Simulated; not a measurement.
**CH3BFNO: rigid torsion scan in Python**

Wanted for CH3BFNO: a rigid torsion scan. SMILES: OC=NBF.

Program: the Python package of the program. Level of theory: r2SCAN+D3(BJ)/def2-SVP. These are calculated values, not measurements.

### Step 1. The structure

Bond lengths: O1–C2 1.342 Å, C2–N3 1.318 Å, N3–B4 1.432 Å, B4–F5 1.460 Å, O1–H6 1.077 Å, C2–H7 1.109 Å, B4–H8 1.195 Å. Angles: O1–C2–N3 123.8°, O1–C2–H7 115.9°, N3–C2–H7 120.3°, C2–O1–H6 124.2°, C2–N3–B4 128.7°, N3–B4–F5 125.8°, N3–B4–H8 119.1°, F5–B4–H8 113.9°.

No structure file is read: the coordinates are typed or built in the script.

### Step 2. The code

ch3bfno.py

```python
"""Rigid torsion scan of CH3BFNO."""

import dft as az
from ase import Atoms

params = {
    "basis": "def2-SVP",
    "functional": "r2SCAN",
    "dispersion": "d3bj",
    "fmax": 0.02,
}

atoms = Atoms(["O", "C", "N", "B", "F", "H", "H", "H"], positions=[
    (0.813, 1.4106, 0.3247),
    (1.0876, 0.1203, 0.5729),
    (0.2724, -0.8725, 0.2779),
    (-0.9703, -0.8291, -0.4321),
    (-1.4173, 0.2532, -1.3046),
    (-0.1416, 1.7717, -0.0184),
    (2.0672, -0.0834, 1.052),
    (-1.6187, -1.8279, -0.5284),
])

# start the scan from a relaxed geometry
first = (
    az.Crystal.molecule_from_ase(atoms).calculation()
    .basis(gaussian=params["basis"])
    .functional(params["functional"], dispersion=params["dispersion"])
    .relax(force_tolerance=params["fmax"], max_steps=80)
)
atoms.positions = first.run().report["positions_ang"]

start = atoms.get_dihedral(2, 1, 0, 5)
energies = {}
for turn in range(0, 360, 30):
    turned = atoms.copy()
    turned.set_dihedral(2, 1, 0, 5, start + turn, indices=[0, 5])
    calculation = (
        az.Crystal.molecule_from_ase(turned).calculation()
        .basis(gaussian=params["basis"])
        .functional(params["functional"], dispersion=params["dispersion"])
    )
    energies[round((start + turn) % 360)] = calculation.run().report["free_energy_ev"]
floor = min(energies.values())
print("dihedral N2-C1-O0-H5 (deg)   E - E(min) (kcal/mol)")
for angle, e in sorted(energies.items()):
    print(f"{angle:8d} {23.060548 * (e - floor):14.3f}  " + "#" * int(30 * (e - floor) / max(max(energies.values()) - floor, 1e-9)))
```

### Step 3. The calls as engine input

The engine receives this input (first run):

```yaml
crystal:
  periodic: [false, false, false]
  atoms:
    - { symbol: O, position_ang: [0.813, 1.4106, 0.3247] }
    - { symbol: C, position_ang: [1.0876, 0.1203, 0.5729] }
    - { symbol: "N", position_ang: [0.2724, -0.8725, 0.2779] }
    - { symbol: B, position_ang: [-0.9703, -0.8291, -0.4321] }
    - { symbol: F, position_ang: [-1.4173, 0.2532, -1.3046] }
    - { symbol: H, position_ang: [-0.1416, 1.7717, -0.0184] }
    - { symbol: H, position_ang: [2.0672, -0.0834, 1.052] }
    - { symbol: H, position_ang: [-1.6187, -1.8279, -0.5284] }
basis:
  gaussian:
    orbitals: def2-SVP
hamiltonian:
  xc: r2scan
  dispersion: d3bj
relax:
  f_tol: 0.02
  max_steps: 80
```

### Step 4. Running it

Started as:

```sh
> python ch3bfno.py
```

The log of the run:

```text
DeckWarning: the engine holds no damping parameters fitted to this dispersion correction and functional, so the run takes those fitted to r2scan beside the three-body term, which d3bj leaves out (hamiltonian.dispersion, under Limitations)
dihedral N2-C1-O0-H5 (deg)   E - E(min) (kcal/mol)
      30          3.338  #######
      60         10.163  #####################
      90         13.908  ##############################
     120         11.596  #########################
     150          7.106  ###############
     180          5.052  ##########
     210          6.986  ###############
     240         11.403  ########################
     270         13.747  #############################
     300         10.103  #####################
     330          3.344  #######
     360          0.000
```

(Warnings from the package without file and line.)

It took 3.2 min on 1 thread of Arm Neoverse V1, shared host; peak memory 0.26 GiB.

### Step 5. Path of the relaxation of run 0

The steps of the relaxation:

| step | energy from step 1 (eV) | largest force component (eV/Å) |
| --- | --- | --- |
| 1 | 0.0000 | 3.6286 |
| 2 | -0.3833 | 1.9994 |
| 3 | -0.5566 | 2.3729 |
| 4 | -0.6893 | 1.9465 |
| 5 | -0.8255 | 0.6354 |
| 6 | -0.8206 | 0.8485 |
| 7 | -0.8418 | 0.1872 |
| 8 | -0.8450 | 0.1228 |
| 9 | -0.8528 | 0.2969 |
| 10 | -0.8595 | 0.5682 |
| 11 | -0.8684 | 0.4669 |
| 12 | -0.8981 | 0.4857 |
| 13 | -0.9487 | 0.3683 |
| 14 | -0.9910 | 0.5406 |
| 15 | -1.0181 | 0.6265 |
| 16 | -1.0620 | 0.4994 |
| 17 | -1.0780 | 0.5737 |
| 18 | -1.0859 | 0.6019 |
| 19 | -1.0897 | 0.4656 |
| 20 | -1.0960 | 0.3189 |
| 21 | -1.0513 | 0.8519 |
| 22 | -1.1054 | 0.2854 |
| 23 | -1.1092 | 0.2953 |
| 24 | -1.1133 | 0.1990 |
| 25 | -1.1170 | 0.1269 |
| 26 | -1.1175 | 0.1331 |
| 27 | -1.1186 | 0.1224 |
| 28 | -1.1196 | 0.0582 |
| 29 | -1.1198 | 0.0304 |
| 30 | -1.1198 | 0.0341 |
| 31 | -1.1199 | 0.0105 |

Step 1 is the start. Steps 6, 21, 30 were tried and not accepted.

Before: Bond lengths: O1–C2 1.342 Å, C2–N3 1.318 Å, N3–B4 1.432 Å, B4–F5 1.460 Å, O1–H6 1.077 Å, C2–H7 1.109 Å, B4–H8 1.195 Å. Angles: O1–C2–N3 123.8°, O1–C2–H7 115.9°, N3–C2–H7 120.3°, C2–O1–H6 124.2°, C2–N3–B4 128.7°, N3–B4–F5 125.8°, N3–B4–H8 119.1°, F5–B4–H8 113.9°.

After: Bond lengths: O1–C2 1.340 Å, C2–N3 1.250 Å, N3–B4 1.387 Å, B4–F5 1.340 Å, O1–H6 0.973 Å, C2–H7 1.104 Å, B4–H8 1.210 Å. Angles: O1–C2–N3 124.9°, O1–C2–H7 110.0°, N3–C2–H7 125.1°, C2–O1–H6 107.3°, C2–N3–B4 160.3°, N3–B4–F5 120.1°, N3–B4–H8 121.5°, F5–B4–H8 118.3°.

Run 0 is this relaxation; the runs after it count from 1.

### Step 6. Run by run

The 12 runs, in the order started:

```
run  turn (°)  energy from run 1 (eV)  SCF cycles  CPU time (s)
  1         0                  0.0000          17           3.4
  2        30                  0.1448          17           3.4
  3        60                  0.4407          17           3.4
  4        90                  0.6031          17           3.4
  5       120                  0.5028          17           3.5
  6       150                  0.3081          17           3.5
  7       180                  0.2191          17           3.4
  8       210                  0.3029          17           3.3
  9       240                  0.4945          17           3.4
 10       270                  0.5961          17           3.4
 11       300                  0.4381          17           3.3
 12       330                  0.1450          17           3.3
```

### Step 7. Results

| quantity | value |
| --- | --- |
| runs compared | 12 |
| range of energy | 0.603 eV |
| lowest point, turn (°) | 0 |

The lowest point lies at a turn of 0°, the highest 0.603 eV (58.2 kJ/mol) above it at 90°. The grid can miss the true lowest and highest points, and the rest of the molecule is held rigid. Run 0: The relaxation took 27 moves; the largest shift is 1.501 Å, of atom 5 (F). So large a move can change the bonding: the results belong to the relaxed structure. The scan is rigid and the energies are electronic, in a modest basis. With rigid groups the curve can differ much from the relaxed path, the start wasn't checked as a minimum of this torsion, and equivalent turns needn't return to the same energy. A dispersion term here runs with damping parameters fitted for another variant or functional.
